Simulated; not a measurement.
**Nb: a trial structure relaxed**

Where does Nb go from the start given, grey arsenic (A7) type (R-3m, No. 166)?

Computed with an electronic-structure code (DFT r2SCAN, scalar-relativistic, plane waves, PAW, unless a step's input says otherwise).

## 1. Starting point

The structure is trigonal, space group R-3m (No. 166). Conventional cell: a = 3.622 Å, b = 3.622 Å, c = 10.076 Å, α = 90.00°, β = 90.00°, γ = 120.00°. Around Nb (site symmetry 3m) lie 3 Nb at 2.42 Å.

As a file:

```
Nb
1.0
     1.81121    1.04570    3.35867
    -1.81121    1.04570    3.35867
     0.00000   -2.09140    3.35867
Nb
2
Cartesian
  0.0000 0.0000 2.2927
  0.0000 0.0000 7.7833
```

## 2. Probe: one point at the start

File input.yaml:

```yaml
crystal:
  lattice:
    - [1.8112095488, 1.0457023205, 3.3586709567]
    - [-1.8112095488, 1.0457023205, 3.3586709567]
    - [0.0, -2.0914046411, 3.3586709567]
  atoms:
    - { symbol: Nb, position: [0.22754, 0.22754, 0.22754] }
    - { symbol: Nb, position: [0.77246, 0.77246, 0.77246] }
basis:
  ecutwfc: 500
kpoints:
  mp_grid: { grid: [6, 6, 6] }
hamiltonian:
  xc: r2scan
scf:
  occupations: { method: gaussian, width: 0.1 }
  lower_state_search: "off"
output:
  forces: true
  stress: true
  eigenvalues: true
```

The program printed, shortened:

```text
[...]
SCF converged after 6 iterations
Free energy (F): -9124.213476 eV
[...]
E sigma→0 (E₀):  -9124.204901 eV
Entropy (-TS):   -0.017150 eV (-8.575 meV/atom)
Fermi energy:    16.728795 eV
[...]
--- Forces (eV/Å), atoms counted from 1 ---
  atom   1  Nb     0.00000000    -0.00000000     4.81634201
  atom   2  Nb     0.00000000     0.00000000    -4.81634201
[...]
--- Stress (GPa, compression-positive) ---
        6.994418      -0.000000      -0.000000
        0.000000       6.994418      -0.000000
       -0.000000      -0.000000      14.698462
  P = ⅓ Tr σ = 9.5624 GPa (95.624 kbar)
--- Band table (eV; the first three rows and the last of 32) ---
  k-point 0: bands = ["-39.8661", "-38.8085", "-15.6501", "-15.6501", "-15.3953", "-14.1803", "-13.9514", "-13.9514", "10.8387", "13.8550", "13.9510", "13.9510", "14.0588", "14.0588", "19.9477", "22.5507", "22.5507"]
[...]
```

It took 4.4 s on 1 thread of an Arm CPU, shared host; peak memory 0.4 GiB.

The probe gives pressure 9.6 GPa, largest force 4.82 eV/Å, gap on this mesh none (metal). Stress or forces are large, so a loose relaxation on a coarse mesh comes first.

## 3. Coarse relaxation

input.yaml, as its differences from that of step 2:

```diff
@@ -21 +21,6 @@
   eigenvalues: true
+relax:
+  adjacent_minimum: "off"
+  f_tol: 0.04
+  max_steps: 70
+  cell: { stress_tol: 0.4 }
```

The program printed:

```text
Warning: RAYON_NUM_THREADS=1 ignored (pool sized by the plan → 1); use --threads N
Engine: dft, aarch64-unknown-linux-gnu
Pseudopotentials: kind: paw
Pseudopotential: Nb, paw, valence charge 13, recommended cutoff 500 eV (meta_gga), Nb.paw
Functional definition: r2SCAN
  parameter k0 = 0.174
  parameter k1 = 0.065
  parameter a1 = 4.9479
  exchange = r2scan_x(k0 = k0, k1 = k1, a1 = a1)
  correlation = r2scan_c
Crystal: 2 atoms, lattice volume = 38.168 Å³
Basis set: ecut = 500 eV, 979 PW (Γ), exchange–correlation on 120×120×120 points (64 copies of the dense FFT grid, shifted against one another)
Bands: 17, of which v1, the nominal top of the filled ones, is band 13 counted from 1 (12 counted from 0)
Symmetry: 12 space group operations
Space group: R-3m (ITA 166), of the structure as read, at distance tolerance 3.4e-5 Å
k-points: 32 of 216
Non-local potential: Nb, projectors of the file, l = 0: 3, l = 1: 2, l = 2: 2, l = 3: 1
PAW form: soft (Blöchl's): semilocal exchange-correlation on the pseudo side does not see the compensation charge
PAW frozen core: Nb, regenerated for the run's functional (the file was generated under x = pbe(κ = 0.804, μ = 0.2195149727645171), c = pbe(β = 0.06672455060314922))
PAW one-centre angular grid: Nb, 590 points (default); XC on 160 Gauss nodes
Initial density: superposition of atomic densities (neutral atoms: chi_scale 0, normalization atom), corrected by the library's trained network
Initial wavefunctions: pseudopotential atomic-orbital guess
Functional: x = r2scan, c = r2scan; τ floored in thin density (d = 2e-4 eV/Å³)
SCF iter   1: F=-9124.199139 eV  HF=-9124.201012 eV  |F-HF|=1.87e-3  |Δ(HF+E_count)|=         —  Δρ=1.39e-2  dr2=4.47e-2  dr2_τ=2.04e-2  ethr=1.77e-3  ⟨swp⟩=5.1  Hψ=2754  notcnv=0
preconditioner: auto → Kerker (q_TF=auto, 2.559 Å⁻¹)  [metal: Δε(μ)=0.033 eV  Ē_g=4.309 eV  σ=0.100 eV  W_gap=0.19  n_scr=14 (ndim 8)  ℏωp=19.0 eV  f_vac=0.000  D(μ)=3.30/eV (n_scr^D=46)]
SCF iter   2: F=-9124.209473 eV  HF=-9124.212636 eV  |F-HF|=3.16e-3  |Δ(HF+E_count)|=   1.16e-2  Δρ=7.90e-3  dr2=1.48e-2  dr2_τ=6.43e-4  ethr=1.72e-4  ⟨swp⟩=1.2  Hψ=969  notcnv=0
SCF iter   3: F=-9124.213369 eV  HF=-9124.213334 eV  |F-HF|=3.55e-5  |Δ(HF+E_count)|=   6.98e-4  Δρ=9.88e-4  dr2=4.21e-4  dr2_τ=3.99e-5  ethr=5.69e-5  ⟨swp⟩=2.9  Hψ=1010  notcnv=0
SCF iter   4: F=-9124.213473 eV  HF=-9124.213470 eV  |F-HF|=2.55e-6  |Δ(HF+E_count)|=   1.36e-4  Δρ=2.70e-4  dr2=2.88e-5  dr2_τ=1.73e-6  ethr=1.62e-6  ⟨swp⟩=2.4  Hψ=912  notcnv=0
SCF iter   5: F=-9124.213475 eV  HF=-9124.213475 eV  |F-HF|=1.02e-7  |Δ(HF+E_count)|=   5.29e-6  Δρ=5.79e-5  dr2=1.88e-6  dr2_τ=7.65e-8  ethr=1.11e-7  ⟨swp⟩=3.0  Hψ=1008  notcnv=0
SCF iter   6: F=-9124.213476 eV  HF=-9124.213476 eV  |F-HF|=6.42e-8  |Δ(HF+E_count)|=   5.00e-7  Δρ=1.92e-5  dr2=7.09e-8  dr2_τ=8.81e-9  ethr=3.85e-10  ⟨swp⟩=4.4  Hψ=2853  notcnv=0
SCF 1 converged in 6 iterations: F = -9124.213476 eV  dr2 = 7.09e-8
relax step   1: F+E_penalty+E_count = -9124.21347586 eV  Δ(F+E_penalty+E_count) = +0.000e0 eV  max|allowed force component| = 4.816e0 eV/Å  Δτ_max = 0.0000 Å  P = +9.562 GPa  Ω = 38.168 Å³  (6 SCF iters, dr2 threshold 1.00e-7 eV, accepted)
Crystal: 2 atoms, lattice volume = 37.272 Å³
Basis set: ecut = 500 eV, 967 PW (Γ), exchange–correlation on 120×120×120 points (64 copies of the dense FFT grid, shifted against one another)
Initial density: handed on by an earlier stage of this run
Initial wavefunctions: those handed on with the density
iter 1 solved again at ethr=8.28e-4 eV; its pass at ethr=3.10e-3 eV (dr2=2.15e-1 eV) is discarded
SCF iter   1: F=-9125.360535 eV  HF=-9124.810661 eV  |F-HF|=5.50e-1  |Δ(HF+E_count)|=         —  Δρ=2.76e-2  dr2=2.17e-1  dr2_τ=5.80e0  ethr=8.28e-4  ⟨swp⟩=1.0  Hψ=4052  notcnv=0
preconditioner: auto → Kerker (q_TF=auto, 2.569 Å⁻¹)  [metal: Δε(μ)=0.011 eV  Ē_g=4.415 eV  σ=0.100 eV  W_gap=0.06  n_scr=14 (ndim 8)  ℏωp=19.2 eV  f_vac=0.000  D(μ)=2.56/eV (n_scr^D=26)]
SCF iter   2: F=-9125.536888 eV  HF=-9125.531955 eV  |F-HF|=4.93e-3  |Δ(HF+E_count)|=   7.21e-1  Δρ=1.63e-2  dr2=5.60e-2  dr2_τ=5.46e-3  ethr=8.28e-4  ⟨swp⟩=2.1  Hψ=1219  notcnv=0
SCF iter   3: F=-9125.546222 eV  HF=-9125.540575 eV  |F-HF|=5.65e-3  |Δ(HF+E_count)|=   8.62e-3  Δρ=8.93e-3  dr2=1.62e-2  dr2_τ=1.20e-3  ethr=2.15e-4  ⟨swp⟩=1.7  Hψ=928  notcnv=0  defer=2
SCF iter   4: F=-9125.549525 eV  HF=-9125.549236 eV  |F-HF|=2.90e-4  |Δ(HF+E_count)|=   8.66e-3  Δρ=1.24e-3  dr2=3.02e-4  dr2_τ=4.85e-5  ethr=6.24e-5  ⟨swp⟩=2.1  Hψ=1065  notcnv=0  defer=2
SCF iter   5: F=-9125.549598 eV  HF=-9125.549591 eV  |F-HF|=7.41e-6  |Δ(HF+E_count)|=   3.55e-4  Δρ=2.79e-4  dr2=2.35e-5  dr2_τ=2.31e-6  ethr=1.16e-6  ⟨swp⟩=2.3  Hψ=1083  notcnv=0  defer=2
SCF iter   6: F=-9125.549601 eV  HF=-9125.549603 eV  |F-HF|=1.98e-6  |Δ(HF+E_count)|=   1.25e-5  Δρ=1.03e-4  dr2=5.24e-6  dr2_τ=1.67e-7  ethr=9.05e-8  ⟨swp⟩=2.9  Hψ=950  notcnv=0  defer=2
SCF iter   7: F=-9125.549602 eV  HF=-9125.549603 eV  |F-HF|=5.25e-7  |Δ(HF+E_count)|=   3.13e-7  Δρ=4.98e-5  dr2=1.32e-6  dr2_τ=4.57e-8  ethr=2.01e-8  ⟨swp⟩=2.4  Hψ=656  notcnv=0  defer=2
SCF iter   8: F=-9125.549603 eV  HF=-9125.549603 eV  |F-HF|=1.15e-7  |Δ(HF+E_count)|=   1.29e-7  Δρ=2.26e-5  dr2=2.72e-7  dr2_τ=6.76e-9  ethr=5.07e-9  ⟨swp⟩=2.0  Hψ=696  notcnv=0  defer=2
SCF iter   9: F=-9125.549603 eV  HF=-9125.549603 eV  |F-HF|=2.67e-8  |Δ(HF+E_count)|=   3.50e-8  Δρ=1.04e-5  dr2=5.93e-8  dr2_τ=1.59e-9  ethr=7.69e-10  ⟨swp⟩=4.5  Hψ=1721  notcnv=0
SCF 2 converged in 9 iterations: F = -9125.549603 eV  dr2 = 5.93e-8
relax step   2: F+E_penalty+E_count = -9125.54960282 eV  Δ(F+E_penalty+E_count) = -1.336e0 eV  max|allowed force component| = 1.068e0 eV/Å  Δτ_max = 0.1947 Å  P = +6.929 GPa  Ω = 37.272 Å³  energy of the carried Pulay correction = +4.718e-4 eV  (9 SCF iters, dr2 threshold 2.00e-7 eV, accepted)
Crystal: 2 atoms, lattice volume = 37.503 Å³
Basis set: ecut = 500 eV, 985 PW (Γ), exchange–correlation on 120×120×120 points (64 copies of the dense FFT grid, shifted against one another)
iter 1 solved again at ethr=1.61e-4 eV; its pass at ethr=3.10e-3 eV (dr2=4.19e-2 eV) is discarded
SCF iter   1: F=-9125.848451 eV  HF=-9125.531122 eV  |F-HF|=3.17e-1  |Δ(HF+E_count)|=         —  Δρ=1.18e-2  dr2=4.18e-2  dr2_τ=6.34e-1  ethr=1.61e-4  ⟨swp⟩=1.0  Hψ=4250  notcnv=0
preconditioner: auto → Kerker (q_TF=auto, 2.567 Å⁻¹)  [metal: Δε(μ)=0.008 eV  Ē_g=4.432 eV  σ=0.100 eV  W_gap=0.04  n_scr=14 (ndim 8)  ℏωp=19.2 eV  f_vac=0.000  D(μ)=2.15/eV (n_scr^D=20)]
SCF iter   2: F=-9125.889775 eV  HF=-9125.884624 eV  |F-HF|=5.15e-3  |Δ(HF+E_count)|=   3.54e-1  Δρ=6.21e-3  dr2=7.06e-3  dr2_τ=1.04e-3  ethr=1.61e-4  ⟨swp⟩=2.0  Hψ=1216  notcnv=0
SCF iter   3: F=-9125.890538 eV  HF=-9125.888598 eV  |F-HF|=1.94e-3  |Δ(HF+E_count)|=   3.97e-3  Δρ=3.71e-3  dr2=2.73e-3  dr2_τ=2.30e-4  ethr=2.71e-5  ⟨swp⟩=1.2  Hψ=689  notcnv=0
SCF iter   4: F=-9125.890988 eV  HF=-9125.891008 eV  |F-HF|=2.00e-5  |Δ(HF+E_count)|=   2.41e-3  Δρ=4.38e-4  dr2=6.67e-5  dr2_τ=6.25e-6  ethr=1.05e-5  ⟨swp⟩=2.1  Hψ=1033  notcnv=0
SCF iter   5: F=-9125.891014 eV  HF=-9125.891016 eV  |F-HF|=2.23e-6  |Δ(HF+E_count)|=   8.14e-6  Δρ=1.15e-4  dr2=6.20e-6  dr2_τ=2.28e-7  ethr=2.56e-7  ⟨swp⟩=2.5  Hψ=849  notcnv=0
SCF iter   6: F=-9125.891015 eV  HF=-9125.891016 eV  |F-HF|=5.87e-7  |Δ(HF+E_count)|=   4.99e-7  Δρ=5.41e-5  dr2=1.54e-6  dr2_τ=4.63e-8  ethr=2.38e-8  ⟨swp⟩=2.6  Hψ=836  notcnv=0
SCF iter   7: F=-9125.891016 eV  HF=-9125.891016 eV  |F-HF|=1.52e-7  |Δ(HF+E_count)|=   6.88e-8  Δρ=2.67e-5  dr2=3.87e-7  dr2_τ=8.76e-9  ethr=5.91e-9  ⟨swp⟩=2.1  Hψ=651  notcnv=0
SCF iter   8: F=-9125.891016 eV  HF=-9125.891016 eV  |F-HF|=2.48e-8  |Δ(HF+E_count)|=   3.59e-8  Δρ=1.05e-5  dr2=5.95e-8  dr2_τ=1.28e-9  ethr=7.69e-10  ⟨swp⟩=4.1  Hψ=1685  notcnv=0
the search or the solves at the SCF's close seem to have found levels that the self-consistency loop had missed (the run counts 1). By its estimate they hold under 1e-12 electrons; where the run keeps them, the occupations were computed again with them
SCF 3 converged in 8 iterations: F = -9125.891016 eV  dr2 = 5.95e-8
relax step   3: F+E_penalty+E_count = -9125.89101582 eV  Δ(F+E_penalty+E_count) = -3.414e-1 eV  max|allowed force component| = 8.712e-1 eV/Å  Δτ_max = 0.0581 Å  P = +3.982 GPa  Ω = 37.503 Å³  energy of the carried Pulay correction = +3.488e-4 eV  (8 SCF iters, dr2 threshold 2.00e-7 eV, accepted)
[... from here on, the SCF cycles and remarks between the steps are left out ...]
relax step   4: F+E_penalty+E_count = -9126.23875244 eV  Δ(F+E_penalty+E_count) = -3.477e-1 eV  max|allowed force component| = 2.562e-1 eV/Å  Δτ_max = 0.0189 Å  P = +0.191 GPa  Ω = 37.790 Å³  energy of the carried Pulay correction = +1.974e-4 eV  (8 SCF iters, dr2 threshold 2.00e-7 eV, accepted)
relax step   5: F+E_penalty+E_count = -9126.54605393 eV  Δ(F+E_penalty+E_count) = -3.073e-1 eV  max|allowed force component| = 1.823e-1 eV/Å  Δτ_max = 0.0018 Å  P = +1.039 GPa  Ω = 37.033 Å³  energy of the carried Pulay correction = +5.996e-4 eV  (8 SCF iters, dr2 threshold 2.00e-7 eV, accepted)
relax step   6: F+E_penalty+E_count = -9126.67008992 eV  Δ(F+E_penalty+E_count) = -1.240e-1 eV  max|allowed force component| = 1.053e-3 eV/Å  Δτ_max = 0.0058 Å  P = +3.329 GPa  Ω = 36.254 Å³  energy of the carried Pulay correction = +1.022e-3 eV  (8 SCF iters, dr2 threshold 2.00e-7 eV, accepted)
relax step   7: F+E_penalty+E_count = -9126.68638905 eV  Δ(F+E_penalty+E_count) = -1.630e-2 eV  max|allowed force component| = 1.480e-3 eV/Å  Δτ_max = 0.0000 Å  P = +1.011 GPa  Ω = 36.784 Å³  energy of the carried Pulay correction = +7.337e-4 eV  (6 SCF iters, dr2 threshold 2.00e-7 eV, accepted)
relax step   8: F+E_penalty+E_count = -9126.70447168 eV  Δ(F+E_penalty+E_count) = -1.808e-2 eV  max|allowed force component| = 1.056e-2 eV/Å  Δτ_max = 0.0005 Å  P = -0.067 GPa  Ω = 37.126 Å³  energy of the carried Pulay correction = +5.495e-4 eV  (7 SCF iters, dr2 threshold 2.00e-7 eV, accepted)
relax step   9: F+E_penalty+E_count = -9126.72195884 eV  Δ(F+E_penalty+E_count) = -1.749e-2 eV  max|allowed force component| = 2.646e-2 eV/Å  Δτ_max = 0.0007 Å  P = -0.220 GPa  Ω = 37.236 Å³  energy of the carried Pulay correction = +4.907e-4 eV  (6 SCF iters, dr2 threshold 2.00e-7 eV, accepted)
relax step  10: F+E_penalty+E_count = -9126.72115957 eV  Δ(F+E_penalty+E_count) = +7.993e-4 eV  max|allowed force component| = 2.494e-3 eV/Å  Δτ_max = 0.0011 Å  P = +0.148 GPa  Ω = 37.185 Å³  energy of the carried Pulay correction = +5.183e-4 eV  (5 SCF iters, dr2 threshold 2.00e-7 eV, rejected (line search))
relax step  11: F+E_penalty+E_count = -9126.72259585 eV  Δ(F+E_penalty+E_count) = -6.370e-4 eV  max|allowed force component| = 5.221e-5 eV/Å  Δτ_max = 0.0012 Å  P = -0.021 GPa  Ω = 37.206 Å³  energy of the carried Pulay correction = +5.067e-4 eV  (6 SCF iters, accepted)
relax step  12: F+E_penalty+E_count = -9126.72884678 eV  Δ(F+E_penalty+E_count) = -6.251e-3 eV  max|allowed force component| = 5.198e-5 eV/Å  Δτ_max = 0.0000 Å  P = +0.204 GPa  Ω = 37.206 Å³  stress off target by 5.75e-1 GPa  SCF on the basis re-selected at this cell (its energy is not comparable with the rows above)  (5 SCF iters)
relax step  13: F+E_penalty+E_count = -9126.72896078 eV  Δ(F+E_penalty+E_count) = -1.140e-4 eV  max|allowed force component| = 2.962e-5 eV/Å  Δτ_max = 0.0000 Å  P = +0.002 GPa  Ω = 37.247 Å³  energy of the carried Pulay correction = -2.081e-5 eV  (4 SCF iters, dr2 threshold 2.00e-7 eV, accepted)
iter 1 solved again at ethr=2.04e-8 eV; its pass at ethr=3.10e-3 eV (dr2=5.30e-6 eV) is discarded
SCF iter   1: F=-9126.728968 eV  HF=-9126.728968 eV  |F-HF|=1.29e-8  |Δ(HF+E_count)|=         —  Δρ=9.51e-6  dr2=1.47e-8  dr2_τ=1.93e-8  ethr=2.04e-8  ⟨swp⟩=3.2  Hψ=4291  notcnv=0
preconditioner: auto → Kerker (q_TF=auto, 2.570 Å⁻¹)  [metal: Δε(μ)=0.069 eV  Ē_g=4.227 eV  σ=0.100 eV  W_gap=0.35  n_scr=14 (ndim 8)  ℏωp=19.2 eV  f_vac=0.000  D(μ)=1.73/eV (n_scr^D=16)]
SCF iter   2: F=-9126.728968 eV  HF=-9126.728968 eV  |F-HF|=5.46e-9  |Δ(HF+E_count)|=   5.23e-8  Δρ=5.89e-6  dr2=6.30e-9  dr2_τ=9.92e-10  ethr=5.65e-11  ⟨swp⟩=2.1  Hψ=714  notcnv=0
SCF iter   3: F=-9126.728968 eV  HF=-9126.728968 eV  |F-HF|=2.55e-11  |Δ(HF+E_count)|=   6.57e-9  Δρ=7.91e-7  dr2=1.38e-10  dr2_τ=4.87e-11  ethr=4.92e-12  ⟨swp⟩=3.2  Hψ=2399  notcnv=0
SCF 14 converged in 3 iterations: F = -9126.728968 eV  dr2 = 1.38e-10
relax step  14: F+E_penalty+E_count = -9126.72896792 eV  Δ(F+E_penalty+E_count) = -7.140e-6 eV  max|allowed force component| = 2.963e-5 eV/Å  Δτ_max = 0.0000 Å  P = +0.002 GPa  Ω = 37.247 Å³  stress off target by 2.85e-2 GPa  SCF on the basis re-selected at this cell (its energy is not comparable with the rows above)  (3 SCF iters)
basis re-selected at this cell: Δ(F+E_penalty+E_count) = -7.140e-6 eV, ΔP = +0.000 GPa vs the last step (what re-selecting the basis moved, of the pressure what is left beyond the Pulay correction that the steps carried, after the strain that the cell walked since its last selection, with what the two solves' SCF thresholds leave and, on support functions, any second-order correction that the steps lacked; it is no measure of the basis error at this ecutwfc). This SCF's stress stands 2.85e-2 GPa from its target on what of the cell is left free (relax.cell.stress_tol is 4.00e-1 GPa) and its largest allowed force component is 2.96e-5 eV/Å (relax.f_tol is 4.00e-2 eV/Å): within both
SCF converged after 3 iterations
Free energy (F): -9126.728968 eV
Harris-Foulkes:  -9126.728968 eV  (|F-HF|=2.55e-11)
Internal energy: -9126.720297 eV  (E = F + TS)
E sigma→0 (E₀):  -9126.724632 eV
Entropy (-TS):   -0.008671 eV (-4.336 meV/atom)
Fermi energy:    17.290046 eV
--- Per-component energies (eV) ---
  E_band       = -174.173249
  E_kinetic    = 787.691604
  E_local      = -1439.180766  (includes V_loc(G=0)·N_el)
  E_nonlocal   = 239.327820
  E_hartree    = 448.878812
  E_xc         = -338.935734
  E_vxc        = -472.915543  (∫ρ·V_xc dr)
  E_paw        = -6180.584509  (= ΣΔE_a)
  E_vpaw       = -216.651118  (= ΣTr[D̂ρ^β])
  E_aug_tail   = 0.000008  (compensation charges beyond the density's cutoff)
  E_vtau       = 29.796754  (kinetic-family band-sum trace: ∫τ·v_τ [+ j·A + Jᵃ·Aᵃ] dr)
  E_ewald      = -2643.532669
  E_core_change = -0.384861  (= ΣΔE_core)
  E_smearing   = -0.008671  (= −TS)
  E_closure    = -0.000000  (closes the sum)
  Σ components = -9126.728968   (vs F -9126.728968, Δ=0.00e0)
--- Forces (eV/Å), atoms counted from 1 ---
  atom   1  Nb     0.00000000    -0.00000000     0.00002963
  atom   2  Nb     0.00000000     0.00000000    -0.00002963
  max |Σ_I F_I| component: 3.39e-21 eV/Å
--- Stress (GPa, compression-positive) ---
       -0.010969       0.000000       0.000000
        0.000000      -0.010969      -0.000000
        0.000000      -0.000000       0.028452
  P = ⅓ Tr σ = 0.0022 GPa (0.022 kbar)
--- Band table (eV; the first three rows and the last of 32) ---
  k-point 0: bands = ["-39.1168", "-38.7298", "-15.1847", "-14.1673", "-14.1673", "-13.7937", "-13.7937", "-13.4732", "10.8967", "13.3510", "16.3859", "16.3859", "16.8095", "16.8095", "19.5937", "20.6492", "20.8667"]
  k-point 1: bands = ["-39.0726", "-38.7370", "-15.0585", "-14.2931", "-14.1792", "-13.9830", "-13.8565", "-13.5762", "11.7611", "14.0548", "15.9936", "16.0966", "16.7726", "17.4580", "19.1798", "19.4657", "20.4177"]
  k-point 2: bands = ["-38.9647", "-38.7704", "-14.7222", "-14.5255", "-14.3608", "-14.1844", "-13.9991", "-13.8660", "13.6515", "14.8936", "15.6991", "15.7439", "17.5594", "17.7000", "18.0994", "18.8955", "21.2842"]
  k-point 31: bands = ["-38.9265", "-38.9265", "-14.3632", "-14.3632", "-13.9845", "-13.9845", "-13.9845", "-13.9845", "13.1939", "13.1939", "17.6417", "17.6417", "17.8716", "17.8716", "17.8716", "17.8716", "19.6642"]
--- Relaxed structure (12 steps of the walk, 11 accepted, 2 SCFs on fresh bases) ---
  F+E_penalty+E_count = -9126.72896792 eV   max|allowed force component| = 2.963e-5 eV/Å   (the final SCF, on the basis selected at the relaxed cell)
  cell:  # Å, volume = 37.2465 Å³
    - [1.573268426956925, 0.9083269497895634, 4.343997141685123]
    - [-1.573268426956925, 0.9083269497895634, 4.343997141685123]
    - [-7.824430539729725e-33, -1.8166538996437958, 4.343997141671601]
  atoms:
    - { symbol: Nb, position: [0.24999987175500507, 0.24999987175500507, 0.2499998717550051] }
    - { symbol: Nb, position: [0.750000128244995, 0.750000128244995, 0.750000128244995] }
```

Run time: 65 s. Hardware: 1 thread of an Arm CPU, shared host; peak memory 0.51 GiB.

Step by step:

```
step  energy from step 1 (eV/cell)  largest force component (eV/Å)  pressure (GPa)  volume (Å³)
   1                        0.0000                          4.8163            9.56        38.17
   2                       -1.3361                          1.0679            6.93        37.27
   3                       -1.6775                          0.8712            3.98        37.50
   4                       -2.0253                          0.2562            0.19        37.79
   5                       -2.3326                          0.1823            1.04        37.03
   6                       -2.4566                          0.0011            3.33        36.25
   7                       -2.4729                          0.0015            1.01        36.78
   8                       -2.4910                          0.0106           -0.07        37.13
   9                       -2.5085                          0.0265           -0.22        37.24
  10                       -2.5077                          0.0025            0.15        37.18
  11                       -2.5091                          0.0001           -0.02        37.21
  12                       -2.5154                          0.0001            0.20        37.21
  13                       -2.5155                          0.0000            0.00        37.25
  14                       -2.5155                          0.0000            0.00        37.25
```

Step 1 is the start. Steps 12, 14 each repeat the geometry before them on a plane-wave basis chosen anew, so the energy can jump there without any move. The walk judges its steps with a correction for the finite basis (Pulay term) that this column leaves out, so accepted steps can climb here and lower ones be refused.

Lengths and angles in the start's conventional setting:

|  | before | after | change |
| --- | --- | --- | --- |
| a (Å) | 3.622 | 3.147 | -13.1 % |
| b (Å) | 3.622 | 3.147 | -13.1 % |
| c (Å) | 10.076 | 13.032 | +29.3 % |
| volume (Å³/atom) | 19.08 | 18.62 | -2.4 % |
| shortest distance (Å) | 2.425 | 2.832 | +16.8 % |
| space group (0.01 Å) | R-3m | R-3m | same |

Forces and stress were held to the start's 12 operations: a distortion of lower symmetry was not tested.

[end of part 1 of 2]
